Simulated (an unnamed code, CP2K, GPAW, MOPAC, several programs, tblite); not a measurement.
Many methods on one cell: TlI (NiAs type)

TlI (NiAs type), relaxed with r2SCAN in the unnamed code, was computed with several methods. It is hexagonal, P6_3/mmc (No. 194); a = 4.865 Å, c = 8.553 Å in the conventional setting, 43.82 Å³ an atom. Tl has 6 I at 3.53 Å; I has 6 Tl at 3.53 Å. Note: simulated data, non-magnetic, for a generated structure that need not be the stable one.

```cif
data_structure
_symmetry_space_group_name_H-M 'P6_3/mmc'
_symmetry_Int_Tables_number 194
_cell_length_a 4.8649
_cell_length_b 4.8649
_cell_length_c 8.5526
_cell_angle_alpha 90.000
_cell_angle_beta 90.000
_cell_angle_gamma 120.000
_cell_volume 175.30
loop_
_atom_site_label
_atom_site_type_symbol
_atom_site_symmetry_multiplicity
_atom_site_Wyckoff_symbol
_atom_site_fract_x
_atom_site_fract_y
_atom_site_fract_z
_atom_site_occupancy
Tl1 Tl 2 a 0.00000 0.00000 0.00000 1
I1 I 2 c 0.33333 0.66667 0.25000 1
```

Gaps and times are for a single point on this cell; volume and bulk modulus come from each method's own relaxation or energy curve at fixed shape, which is too stiff where a cell has free coordinates or axes. Times are rough, from shared hosts (Arm Neoverse V2), and each method has its own mesh and cell size. A double dagger marks a value from a curve with shape and coordinates held. PM6 (MOPAC), PM7 (MOPAC), GFN1-xTB (tblite), GFN2-xTB (tblite) treat a cluster of cells at its zone centre, which samples few k points: where these miss a band edge, the gap comes out too large for that reason alone. Gaps from k meshes are read at a limited set of points (mesh, symmetry points, PBE's band edges), so each method's own least gap may be somewhat smaller. xTB and the PM methods were fitted mostly to molecules, and can miss a solid's gap by electronvolts. Minimal bases can be far off for gaps. GLLB-SC's gap includes the derivative discontinuity. d marks a direct gap, i an indirect one (no mark: not told apart), a dash a value that wasn't computed or didn't pass its checks.

```csv
method,kind,gap (eV),own volume (Å³/atom),bulk modulus (GPa),atoms computed,processor time
GFN1-xTB (tblite),tight binding,0.80,–,–,16,–
GFN2-xTB (tblite),tight binding,5.62,–,–,16,–
PM7 (MOPAC),semi-empirical,7.39,–,–,16,–
light PBE (260 eV and a coarse mesh),light plane-wave,1.75 d,–,–,4,1.7 s
PM6 (MOPAC),semi-empirical,3.64,–,–,16,–
PBE,semilocal,1.74 d,45.33,–,4,7 s
PBE/SZV (CP2K),small basis,1.80 d,47.64‡,–,4,–
PBE/single zeta (GPAW),small basis,1.74 d,–,–,4,–
r2SCAN,semilocal,2.12 d,43.82,–,4,16 s
PBE/DZVP (CP2K),small basis,1.72 d,45.98‡,–,4,–
GLLB-SC (GPAW),model potential,3.09,–,–,4,–
```

Against r2SCAN (2.12 eV) and with closed or daggered gaps left aside, the nearest gap at the points sampled is that of PBE/SZV (CP2K) (-0.32 eV) and the farthest that of PM7 (MOPAC) (+5.27 eV). r2SCAN is only a yardstick of convenience: semilocal gaps usually lie below measured ones, which GLLB-SC and hybrids aim to mend.

Volumes against r2SCAN's: PBE +3.4 %.

Spin-orbit coupling is left out; in compounds of Pb, Bi, Tl or Hg it can lower a gap by up to about 1 eV, split its edges or invert the bands.
